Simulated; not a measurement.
**LaTl3 (110): surface energy and levels**

The task, for LaTl3: relax the bulk, then compute energy, relaxation and work function or band edges of the (110) face.

Computed with an electronic-structure code (DFT r2SCAN, scalar-relativistic, plane waves, PAW, unless a step's input says otherwise).

1 further run of the same task is left out (it didn't finish).

## (1) The structure to begin with

Symmetry: Pm-3m, No. 221, cubic system. The conventional cell has a = 4.799 Å, b = 4.799 Å, c = 4.799 Å, α = 90.00°, β = 90.00°, γ = 90.00°. La (site symmetry m-3m) is surrounded by 12 Tl at 3.39 Å. Tl (site symmetry 4/mmm) is surrounded by 4 La at 3.39 Å and 8 Tl at 3.39 Å.

Structure file:

```
CELL_PARAMETERS angstrom
4.79900 0.00000 0.00000
0.00000 4.79900 0.00000
0.00000 0.00000 4.79900
ATOMIC_POSITIONS crystal
La 0.00000 0.00000 0.00000
Tl 0.00000 0.50000 0.50000
Tl 0.50000 0.50000 0.00000
Tl 0.50000 0.00000 0.50000
```

## (2) Quick check of gap, pressure and forces

Contents of input.yaml:

```yaml
crystal:
  lattice:
    - [4.7989986337, 0.0, 0.0]
    - [0.0, 4.7989986337, 0.0]
    - [0.0, 0.0, 4.7989986337]
  atoms:
    - { symbol: La, position: [0.0, 0.0, 0.0] }
    - { symbol: Tl, position: [0.0, 0.5, 0.5] }
    - { symbol: Tl, position: [0.5, 0.5, 0.0] }
    - { symbol: Tl, position: [0.5, 0.0, 0.5] }
basis:
  ecutwfc: 500
kpoints:
  mp_grid: { grid: [4, 4, 4] }
hamiltonian:
  xc: r2scan
scf:
  occupations: { method: gaussian, width: 0.1 }
output:
  forces: true
  stress: true
  eigenvalues: true
```

Run with:

```sh
dft run input.yaml --threads 4 --pin off --max-ram 7168MiB --backend cpu --events-out ev --progress --plain --runs-dir out
```

Standard output, cut to the lines that bear on the results:

```text
Warning: RAYON_NUM_THREADS=4 ignored (pool sized by the plan → 4); use --threads N
[...]
Pseudopotentials: kind: paw
Pseudopotential: La, paw, valence charge 11, recommended cutoff 500 eV (meta_gga), La.paw
Pseudopotential: Tl, paw, valence charge 13, recommended cutoff 500 eV (meta_gga), Tl.paw
Functional definition: r2SCAN
[...]
Crystal: 4 atoms, lattice volume = 110.523 Å³
Basis set: ecut = 500 eV, 2801 PW (Γ), exchange–correlation on 144×144×144 points (64 copies of the dense FFT grid, shifted against one another)
Bands: 30, of which v1, the nominal top of the filled ones, is band 25 counted from 1 (24 counted from 0)
Symmetry: 48 space group operations
[...]
SCF converged after 9 iterations
Free energy (F): -40642.220312 eV
[...]
E sigma→0 (E₀):  -40642.212078 eV
Entropy (-TS):   -0.016468 eV (-4.117 meV/atom)
Fermi energy:    12.166314 eV
[...]
--- Forces (eV/Å), atoms counted from 1 ---
  atom   1  La    -0.00000000     0.00000000     0.00000000
  atom   2  Tl     0.00000000     0.00000000     0.00000000
  atom   3  Tl     0.00000000    -0.00000000     0.00000000
  atom   4  Tl     0.00000000    -0.00000000     0.00000000
[...]
--- Stress (GPa, compression-positive) ---
        2.404509       0.000000       0.000000
        0.000000       2.404509       0.000000
        0.000000       0.000000       2.404509
  P = ⅓ Tr σ = 2.4045 GPa (24.045 kbar)
--- Band table (eV; the first three rows and the last of 10) ---
[...]
```

Run time: 2.5 s. Hardware: 4 threads of Arm Neoverse V2, shared host; peak memory 0.61 GiB.

Read-out: pressure 2.4 GPa, largest force 0.00 eV/Å, gap on this mesh none (metal). The gap decides the next run's mesh: 10×10×10 points.

## (3) Relaxing cell and atoms

Edit input.yaml of step 2 so:

```diff
@@ -13,3 +13,3 @@
 kpoints:
-  mp_grid: { grid: [4, 4, 4] }
+  mp_grid: { grid: [10, 10, 10] }
 hamiltonian:
@@ -22 +22,6 @@
   eigenvalues: true
+relax:
+  adjacent_minimum: "off"
+  f_tol: 0.005
+  max_steps: 80
+  cell: { stress_tol: 0.05 }
```

Run with:

```sh
dft run input.yaml --threads 4 --pin off --max-ram 7168MiB --backend cpu --events-out ev --progress --plain --runs-dir out
```

Standard output:

```text
Warning: RAYON_NUM_THREADS=4 ignored (pool sized by the plan → 4); use --threads N
Engine: dft, aarch64-unknown-linux-gnu
Pseudopotentials: kind: paw
Pseudopotential: La, paw, valence charge 11, recommended cutoff 500 eV (meta_gga), La.paw
Pseudopotential: Tl, paw, valence charge 13, recommended cutoff 500 eV (meta_gga), Tl.paw
Functional definition: r2SCAN
  parameter k0 = 0.174
  parameter k1 = 0.065
  parameter a1 = 4.9479
  exchange = r2scan_x(k0 = k0, k1 = k1, a1 = a1)
  correlation = r2scan_c
Crystal: 4 atoms, lattice volume = 110.523 Å³
Basis set: ecut = 500 eV, 2801 PW (Γ), exchange–correlation on 144×144×144 points (64 copies of the dense FFT grid, shifted against one another)
Bands: 30, of which v1, the nominal top of the filled ones, is band 25 counted from 1 (24 counted from 0)
Symmetry: 48 space group operations
Space group: Pm-3m (ITA 221), of the structure as read, at distance tolerance 4.8e-5 Å
k-points: 56 of 1000
Non-local potential: La, projectors of the file, l = 0: 3, l = 1: 2, l = 2: 2, l = 3: 3
Non-local potential: Tl, projectors of the file, l = 0: 2, l = 1: 2, l = 2: 2, l = 3: 1
PAW form: soft (Blöchl's): semilocal exchange-correlation on the pseudo side does not see the compensation charge
PAW frozen core: La, regenerated for the run's functional (the file was generated under x = pbe(κ = 0.804, μ = 0.2195149727645171), c = pbe(β = 0.06672455060314922))
PAW frozen core: Tl, regenerated for the run's functional (the file was generated under x = pbe(κ = 0.804, μ = 0.2195149727645171), c = pbe(β = 0.06672455060314922))
PAW one-centre angular grid: La, 974 points (default); XC on 160 Gauss nodes
PAW one-centre angular grid: Tl, 590 points (default); XC on 160 Gauss nodes
Initial density: superposition of atomic densities (neutral atoms: chi_scale 0, normalization atom), corrected by the library's trained network
Initial wavefunctions: pseudopotential atomic-orbital guess
Functional: x = r2scan, c = r2scan; τ floored in thin density (d = 2e-4 eV/Å³)
SCF iter   1: F=—  HF=-40642.081621 eV  |F-HF|=—  |Δ(HF+E_count)|=         —  Δρ=9.27e-3  dr2=1.07e-1  dr2_τ=3.61e-2  ethr=1.77e-3  ⟨swp⟩=5.0  Hψ=7073  notcnv=0
preconditioner: auto → Kerker (q_TF=auto, 2.390 Å⁻¹)  [metal: Δε(μ)=0.067 eV  Ē_g=12.572 eV  σ=0.100 eV  W_gap=0.33  n_scr=26 (ndim 8)  ℏωp=24.5 eV  f_vac=0.000  D(μ)=1.48/eV (n_scr^D=6)]
SCF iter   2: F=—  HF=-40642.138210 eV  |F-HF|=—  |Δ(HF+E_count)|=   5.66e-2  Δρ=4.06e-3  dr2=2.80e-2  dr2_τ=1.34e-3  ethr=2.14e-4  ⟨swp⟩=2.6  Hψ=3807  notcnv=0  defer=28
SCF iter   3: F=—  HF=-40642.132268 eV  |F-HF|=—  |Δ(HF+E_count)|=   5.94e-3  Δρ=8.36e-4  dr2=1.59e-3  dr2_τ=5.83e-5  ethr=5.60e-5  ⟨swp⟩=3.0  Hψ=3333  notcnv=0  defer=28
SCF iter   4: F=—  HF=-40642.132419 eV  |F-HF|=—  |Δ(HF+E_count)|=   1.51e-4  Δρ=3.66e-4  dr2=2.69e-4  dr2_τ=4.58e-6  ethr=3.17e-6  ⟨swp⟩=2.1  Hψ=3276  notcnv=0  defer=28
SCF iter   5: F=—  HF=-40642.132492 eV  |F-HF|=—  |Δ(HF+E_count)|=   7.31e-5  Δρ=9.20e-5  dr2=1.98e-5  dr2_τ=2.55e-7  ethr=5.38e-7  ⟨swp⟩=2.0  Hψ=3019  notcnv=0  defer=28
SCF iter   6: F=—  HF=-40642.132499 eV  |F-HF|=—  |Δ(HF+E_count)|=   6.88e-6  Δρ=3.81e-5  dr2=2.67e-6  dr2_τ=3.59e-8  ethr=3.96e-8  ⟨swp⟩=2.1  Hψ=3070  notcnv=0  defer=28
SCF iter   7: F=—  HF=-40642.132499 eV  |F-HF|=—  |Δ(HF+E_count)|=   3.00e-7  Δρ=1.41e-5  dr2=6.13e-7  dr2_τ=2.79e-9  ethr=5.34e-9  ⟨swp⟩=2.0  Hψ=2007  notcnv=0  defer=28
SCF iter   8: F=-40642.132499 eV  HF=-40642.132499 eV  |F-HF|=1.79e-9  |Δ(HF+E_count)|=   1.29e-7  Δρ=4.69e-6  dr2=4.97e-8  dr2_τ=4.81e-10  ethr=2.00e-10  ⟨swp⟩=6.9  Hψ=7852  notcnv=0
SCF 1 converged in 8 iterations: F = -40642.132499 eV  dr2 = 4.97e-8
relax step   1: F+E_penalty+E_count = -40642.13249938 eV  Δ(F+E_penalty+E_count) = +0.000e0 eV  max|allowed force component| = 6.334e-29 eV/Å  Δτ_max = 0.0000 Å  P = +2.127 GPa  Ω = 110.523 Å³  (8 SCF iters, dr2 threshold 1.00e-7 eV, accepted)
Crystal: 4 atoms, lattice volume = 116.705 Å³
Basis set: ecut = 500 eV, 2945 PW (Γ), exchange–correlation on 144×144×144 points (64 copies of the dense FFT grid, shifted against one another)
Initial density: handed on by an earlier stage of this run
Initial wavefunctions: those handed on with the density
iter 1 solved again at ethr=5.12e-5 eV; its pass at ethr=3.10e-3 eV (dr2=2.56e-2 eV) is discarded
SCF iter   1: F=—  HF=-40641.916506 eV  |F-HF|=—  |Δ(HF+E_count)|=         —  Δρ=2.77e-3  dr2=2.55e-2  dr2_τ=7.28e-2  ethr=5.12e-5  ⟨swp⟩=1.0  Hψ=10144  notcnv=0
preconditioner: auto → Kerker (q_TF=auto, 2.369 Å⁻¹)  [metal: Δε(μ)=0.039 eV  Ē_g=12.152 eV  σ=0.100 eV  W_gap=0.22  n_scr=26 (ndim 8)  ℏωp=23.8 eV  f_vac=0.000  D(μ)=1.81/eV (n_scr^D=6)]
SCF iter   2: F=—  HF=-40642.158837 eV  |F-HF|=—  |Δ(HF+E_count)|=   2.42e-1  Δρ=1.86e-3  dr2=1.56e-2  dr2_τ=1.83e-4  ethr=5.10e-5  ⟨swp⟩=2.0  Hψ=3200  notcnv=0
SCF iter   3: F=—  HF=-40642.155261 eV  |F-HF|=—  |Δ(HF+E_count)|=   3.58e-3  Δρ=6.79e-4  dr2=1.53e-3  dr2_τ=1.63e-4  ethr=3.12e-5  ⟨swp⟩=2.1  Hψ=2209  notcnv=0
SCF iter   4: F=—  HF=-40642.155163 eV  |F-HF|=—  |Δ(HF+E_count)|=   9.84e-5  Δρ=3.12e-4  dr2=1.48e-4  dr2_τ=8.33e-6  ethr=3.07e-6  ⟨swp⟩=3.0  Hψ=3321  notcnv=0
SCF iter   5: F=—  HF=-40642.155173 eV  |F-HF|=—  |Δ(HF+E_count)|=   9.94e-6  Δρ=1.19e-4  dr2=2.40e-5  dr2_τ=4.77e-7  ethr=2.96e-7  ⟨swp⟩=2.0  Hψ=3033  notcnv=0
SCF iter   6: F=—  HF=-40642.155175 eV  |F-HF|=—  |Δ(HF+E_count)|=   2.56e-6  Δρ=2.38e-5  dr2=9.42e-7  dr2_τ=2.88e-8  ethr=4.80e-8  ⟨swp⟩=2.0  Hψ=3037  notcnv=0
SCF iter   7: F=-40642.155176 eV  HF=-40642.155176 eV  |F-HF|=1.43e-7  |Δ(HF+E_count)|=   3.39e-7  Δρ=1.15e-5  dr2=2.50e-7  dr2_τ=7.38e-9  ethr=8.00e-10  ⟨swp⟩=7.3  Hψ=7972  notcnv=0
SCF 2 converged in 7 iterations: F = -40642.155176 eV  dr2 = 2.50e-7
relax step   2: F+E_penalty+E_count = -40642.15517567 eV  Δ(F+E_penalty+E_count) = -2.268e-2 eV  max|allowed force component| = 9.887e-29 eV/Å  Δτ_max = 0.0000 Å  P = -0.771 GPa  Ω = 116.705 Å³  energy of the carried Pulay correction = -4.690e-4 eV  (7 SCF iters, dr2 threshold 4.00e-7 eV, accepted)
Crystal: 4 atoms, lattice volume = 114.993 Å³
iter 1 solved again at ethr=3.53e-6 eV; its pass at ethr=3.10e-3 eV (dr2=1.76e-3 eV) is discarded
SCF iter   1: F=—  HF=-40642.143074 eV  |F-HF|=—  |Δ(HF+E_count)|=         —  Δρ=6.99e-4  dr2=1.73e-3  dr2_τ=5.21e-3  ethr=3.53e-6  ⟨swp⟩=1.2  Hψ=9895  notcnv=0
preconditioner: auto → Kerker (q_TF=auto, 2.375 Å⁻¹)  [metal: Δε(μ)=0.042 eV  Ē_g=12.080 eV  σ=0.100 eV  W_gap=0.23  n_scr=26 (ndim 8)  ℏωp=24.0 eV  f_vac=0.000  D(μ)=1.68/eV (n_scr^D=6)]
SCF iter   2: F=—  HF=-40642.160042 eV  |F-HF|=—  |Δ(HF+E_count)|=   1.70e-2  Δρ=4.78e-4  dr2=1.01e-3  dr2_τ=7.35e-6  ethr=3.46e-6  ⟨swp⟩=2.0  Hψ=3088  notcnv=0
SCF iter   3: F=—  HF=-40642.159791 eV  |F-HF|=—  |Δ(HF+E_count)|=   2.51e-4  Δρ=1.39e-4  dr2=4.41e-5  dr2_τ=8.93e-6  ethr=2.02e-6  ⟨swp⟩=2.0  Hψ=2030  notcnv=0
SCF iter   4: F=—  HF=-40642.159803 eV  |F-HF|=—  |Δ(HF+E_count)|=   1.20e-5  Δρ=6.73e-5  dr2=7.84e-6  dr2_τ=3.48e-7  ethr=8.83e-8  ⟨swp⟩=2.0  Hψ=3090  notcnv=0
SCF iter   5: F=—  HF=-40642.159805 eV  |F-HF|=—  |Δ(HF+E_count)|=   1.93e-6  Δρ=2.28e-5  dr2=9.16e-7  dr2_τ=1.26e-8  ethr=1.57e-8  ⟨swp⟩=2.0  Hψ=3088  notcnv=0
SCF iter   6: F=-40642.159805 eV  HF=-40642.159805 eV  |F-HF|=3.87e-9  |Δ(HF+E_count)|=   3.66e-7  Δρ=5.98e-6  dr2=5.97e-8  dr2_τ=1.92e-9  ethr=8.00e-10  ⟨swp⟩=7.0  Hψ=7807  notcnv=0
SCF 3 converged in 6 iterations: F = -40642.159805 eV  dr2 = 5.97e-8
relax step   3: F+E_penalty+E_count = -40642.15980532 eV  Δ(F+E_penalty+E_count) = -4.630e-3 eV  max|allowed force component| = 1.336e-28 eV/Å  Δτ_max = 0.0000 Å  P = -0.061 GPa  Ω = 114.993 Å³  energy of the carried Pulay correction = -3.417e-4 eV  (6 SCF iters, dr2 threshold 4.00e-7 eV, accepted)
Crystal: 4 atoms, lattice volume = 114.858 Å³
iter 1 solved again at ethr=2.36e-8 eV; its pass at ethr=3.10e-3 eV (dr2=1.18e-5 eV) is discarded
SCF iter   1: F=—  HF=-40642.159737 eV  |F-HF|=—  |Δ(HF+E_count)|=         —  Δρ=5.56e-5  dr2=1.15e-5  dr2_τ=3.34e-5  ethr=2.36e-8  ⟨swp⟩=2.1  Hψ=9808  notcnv=0
preconditioner: auto → Kerker (q_TF=auto, 2.375 Å⁻¹)  [metal: Δε(μ)=0.051 eV  Ē_g=12.106 eV  σ=0.100 eV  W_gap=0.27  n_scr=26 (ndim 8)  ℏωp=24.0 eV  f_vac=0.000  D(μ)=1.69/eV (n_scr^D=6)]
SCF iter   2: F=—  HF=-40642.159850 eV  |F-HF|=—  |Δ(HF+E_count)|=   1.14e-4  Δρ=3.96e-5  dr2=7.02e-6  dr2_τ=4.81e-8  ethr=2.31e-8  ⟨swp⟩=2.0  Hψ=3088  notcnv=0
SCF iter   3: F=—  HF=-40642.159842 eV  |F-HF|=—  |Δ(HF+E_count)|=   8.85e-6  Δρ=1.24e-5  dr2=3.41e-7  dr2_τ=7.43e-8  ethr=1.40e-8  ⟨swp⟩=2.0  Hψ=2031  notcnv=0
SCF iter   4: F=—  HF=-40642.159842 eV  |F-HF|=—  |Δ(HF+E_count)|=   7.12e-8  Δρ=6.53e-6  dr2=7.02e-8  dr2_τ=2.69e-9  ethr=6.82e-10  ⟨swp⟩=2.0  Hψ=3088  notcnv=0
SCF iter   5: F=-40642.159842 eV  HF=-40642.159842 eV  |F-HF|=1.00e-9  |Δ(HF+E_count)|=   1.38e-8  Δρ=2.07e-6  dr2=7.78e-9  dr2_τ=1.00e-10  ethr=1.83e-11  ⟨swp⟩=3.1  Hψ=7865  notcnv=0
SCF 4 converged in 5 iterations: F = -40642.159842 eV  dr2 = 7.78e-9
relax step   4: F+E_penalty+E_count = -40642.15984164 eV  Δ(F+E_penalty+E_count) = -3.632e-5 eV  max|allowed force component| = 2.012e-29 eV/Å  Δτ_max = 0.0000 Å  P = -0.002 GPa  Ω = 114.858 Å³  energy of the carried Pulay correction = -3.316e-4 eV  (5 SCF iters, dr2 threshold 9.17e-9 eV, accepted)
Initial wavefunctions: pseudopotential atomic-orbital guess (no wavefunctions were taken with the density)
iter 1 solved again at ethr=5.52e-9 eV; its pass at ethr=3.10e-3 eV (dr2=2.76e-6 eV) is discarded
SCF iter   1: F=—  HF=-40642.160186 eV  |F-HF|=—  |Δ(HF+E_count)|=         —  Δρ=3.71e-5  dr2=1.19e-7  dr2_τ=7.23e-7  ethr=5.52e-9  ⟨swp⟩=4.4  Hψ=12852  notcnv=0
preconditioner: auto → Kerker (q_TF=auto, 2.375 Å⁻¹)  [metal: Δε(μ)=0.051 eV  Ē_g=12.108 eV  σ=0.100 eV  W_gap=0.27  n_scr=26 (ndim 8)  ℏωp=24.0 eV  f_vac=0.000  D(μ)=1.69/eV (n_scr^D=6)]
SCF iter   2: F=—  HF=-40642.160193 eV  |F-HF|=—  |Δ(HF+E_count)|=   7.48e-6  Δρ=1.95e-5  dr2=3.63e-8  dr2_τ=9.17e-8  ethr=2.38e-10  ⟨swp⟩=2.0  Hψ=3088  notcnv=0
SCF iter   3: F=—  HF=-40642.160196 eV  |F-HF|=—  |Δ(HF+E_count)|=   3.16e-6  Δρ=1.33e-6  dr2=2.84e-9  dr2_τ=1.32e-10  ethr=7.25e-11  ⟨swp⟩=2.0  Hψ=3096  notcnv=0
SCF iter   4: F=—  HF=-40642.160196 eV  |F-HF|=—  |Δ(HF+E_count)|=   2.30e-9  Δρ=5.04e-7  dr2=5.32e-10  dr2_τ=5.70e-11  ethr=5.69e-12  ⟨swp⟩=2.0  Hψ=3096  notcnv=0
SCF iter   5: F=—  HF=-40642.160196 eV  |F-HF|=—  |Δ(HF+E_count)|=  4.66e-10  Δρ=1.89e-7  dr2=9.04e-11  dr2_τ=5.35e-12  ethr=1.06e-12  ⟨swp⟩=3.0  Hψ=3124  notcnv=0
SCF iter   6: F=-40642.160196 eV  HF=-40642.160196 eV  |F-HF|=7.28e-12  |Δ(HF+E_count)|=  8.00e-11  Δρ=6.42e-8  dr2=5.27e-12  dr2_τ=3.71e-13  ethr=1.00e-12  ⟨swp⟩=5.0  Hψ=6580  notcnv=0
SCF 5 converged in 6 iterations: F = -40642.160196 eV  dr2 = 5.27e-12
relax step   5: F+E_penalty+E_count = -40642.16019628 eV  Δ(F+E_penalty+E_count) = -3.546e-4 eV  max|allowed force component| = 1.808e-29 eV/Å  Δτ_max = 0.0000 Å  P = +0.000 GPa  Ω = 114.858 Å³  stress off target by 1.03e-4 GPa  SCF on the basis re-selected at this cell (its energy is not comparable with the rows above)  (6 SCF iters)
basis re-selected at this cell: Δ(F+E_penalty+E_count) = -3.546e-4 eV, ΔP = +0.002 GPa vs the last step (what re-selecting the basis moved, of the pressure what is left beyond the Pulay correction that the steps carried, after the strain that the cell walked since its last selection, with what the two solves' SCF thresholds leave and, on support functions, any second-order correction that the steps lacked; it is no measure of the basis error at this ecutwfc). This SCF's stress stands 1.03e-4 GPa from its target on what of the cell is left free (relax.cell.stress_tol is 5.00e-2 GPa) and its largest allowed force component is 1.81e-29 eV/Å (relax.f_tol is 5.00e-3 eV/Å): within both
SCF converged after 6 iterations
Free energy (F): -40642.160196 eV
Harris-Foulkes:  -40642.160196 eV  (|F-HF|=7.28e-12)
Internal energy: -40642.151738 eV  (E = F + TS)
E sigma→0 (E₀):  -40642.155967 eV
Entropy (-TS):   -0.008458 eV (-2.115 meV/atom)
Fermi energy:    11.421289 eV
--- Per-component energies (eV) ---
  E_band       = -3.913140
  E_kinetic    = 1198.861490
  E_local      = -2906.706746  (includes V_loc(G=0)·N_el)
  E_nonlocal   = 1043.947120
  E_hartree    = 1076.961358
  E_xc         = -786.975285
  E_vxc        = -630.224865  (∫ρ·V_xc dr)
  E_paw        = -36017.094120  (= ΣΔE_a)
  E_vpaw       = -908.288549  (= ΣTr[D̂ρ^β])
  E_aug_tail   = 0.000054  (compensation charges beyond the density's cutoff)
  E_vtau       = 44.575610  (kinetic-family band-sum trace: ∫τ·v_τ [+ j·A + Jᵃ·Aᵃ] dr)
  E_ewald      = -4254.333405
  E_core_change = 3.187795  (= ΣΔE_core)
  E_smearing   = -0.008458  (= −TS)
  E_closure    = 0.000000  (closes the sum)
  Σ components = -40642.160196   (vs F -40642.160196, Δ=0.00e0)
--- Forces (eV/Å), atoms counted from 1 ---
  atom   1  La    -0.00000000    -0.00000000    -0.00000000
  atom   2  Tl    -0.00000000    -0.00000000     0.00000000
  atom   3  Tl     0.00000000    -0.00000000    -0.00000000
  atom   4  Tl     0.00000000    -0.00000000     0.00000000
  max |Σ_I F_I| component: 2.13e-29 eV/Å
--- Stress (GPa, compression-positive) ---
        0.000103       0.000000       0.000000
        0.000000       0.000103      -0.000000
        0.000000      -0.000000       0.000103
  P = ⅓ Tr σ = 0.0001 GPa (0.001 kbar)
--- Band table (eV; the first three rows and the last of 56) ---
  k-point 0: bands = ["-22.6689", "-5.9613", "-5.9613", "-5.9613", "-0.9087", "-0.9087", "-0.9087", "-0.8855", "-0.7181", "-0.7181", "-0.4689", "-0.4689", "-0.4689", "-0.2920", "-0.2920", "-0.0945", "-0.0371", "-0.0371", "-0.0371", "1.7445", "7.1043", "7.1043", "10.4423", "10.4423", "10.4423", "13.0074", "13.0074", "13.0074", "13.5006", "13.7354"]
  k-point 1: bands = ["-22.6685", "-5.9763", "-5.9632", "-5.9632", "-0.9037", "-0.8896", "-0.8896", "-0.8702", "-0.7094", "-0.7027", "-0.4740", "-0.4625", "-0.4625", "-0.3019", "-0.2918", "-0.1054", "-0.0606", "-0.0606", "-0.0371", "1.8287", "6.8151", "7.1396", "10.4411", "10.4411", "10.6706", "12.7520", "12.9240", "12.9240", "13.5009", "13.6799"]
  k-point 2: bands = ["-22.6676", "-6.0149", "-5.9681", "-5.9681", "-0.8901", "-0.8339", "-0.8339", "-0.8270", "-0.6865", "-0.6589", "-0.4880", "-0.4458", "-0.4458", "-0.3320", "-0.2915", "-0.1369", "-0.1271", "-0.1271", "-0.0371", "2.0765", "6.1388", "7.2400", "10.4195", "10.4195", "11.2026", "12.0889", "12.7775", "12.7775", "13.5017", "13.6211"]
  k-point 55: bands = ["-22.6601", "-6.0299", "-6.0299", "-6.0299", "-0.7692", "-0.7692", "-0.7692", "-0.7602", "-0.6409", "-0.6409", "-0.6409", "-0.4174", "-0.4174", "-0.4174", "-0.3915", "-0.3915", "-0.0922", "-0.0922", "-0.0922", "5.3137", "5.3137", "5.3137", "8.4394", "10.0043", "10.0043", "10.0043", "13.4361", "13.4361", "13.4361", "13.5045"]
--- Relaxed structure (4 steps of the walk, 4 accepted, 1 SCFs on fresh bases) ---
  F+E_penalty+E_count = -40642.16019628 eV   max|allowed force component| = 1.808e-29 eV/Å   (the final SCF, on the basis selected at the relaxed cell)
  cell:  # Å, volume = 114.8581 Å³
    - [4.860943272995616, -1.6049416203226965e-35, -2.487659511500179e-34]
    - [-1.6049416203226965e-35, 4.860943272995616, 3.209883240645393e-35]
    - [-2.487659511500179e-34, 0.0, 4.860943272995616]
  atoms:
    - { symbol: La, position: [1.1705141217691836e-35, -1.358632462716368e-36, -2.0902037888248292e-37] }
    - { symbol: Tl, position: [-8.360815155613552e-36, 0.5, 0.5] }
    - { symbol: Tl, position: [0.5, 0.5, 6.2706113665962375e-37] }
    - { symbol: Tl, position: [0.5, 2.8217751150914545e-36, 0.5] }
```

It took 29 s on 4 threads of Arm Neoverse V2, shared host; peak memory 0.73 GiB.

Relaxation path:

| step | energy from step 1 (eV/cell) | largest force component (eV/Å) | pressure (GPa) | volume (Å³) |
| --- | --- | --- | --- | --- |
| 1 | 0.0000 | 0.0000 | 2.13 | 110.52 |
| 2 | -0.0227 | 0.0000 | -0.77 | 116.71 |
| 3 | -0.0273 | 0.0000 | -0.06 | 114.99 |
| 4 | -0.0273 | 0.0000 | 0.00 | 114.86 |
| 5 | -0.0277 | 0.0000 | 0.00 | 114.86 |

Step 1 is the start. Step 5 repeats the geometry before it on a plane-wave basis chosen anew for that cell, so its energy need not be comparable with the rows above.

|  | before | after | change |
| --- | --- | --- | --- |
| a (Å) | 4.799 | 4.861 | +1.3 % |
| b (Å) | 4.799 | 4.861 | +1.3 % |
| c (Å) | 4.799 | 4.861 | +1.3 % |
| volume (Å³/atom) | 27.63 | 28.71 | +3.9 % |
| shortest distance (Å) | 3.393 | 3.437 | +1.3 % |
| space group (0.01 Å) | Pm-3m | Pm-3m | same |

Forces and stress were held to the start's 48 operations: a distortion of lower symmetry was not tested.

[end of part 1 of 4]
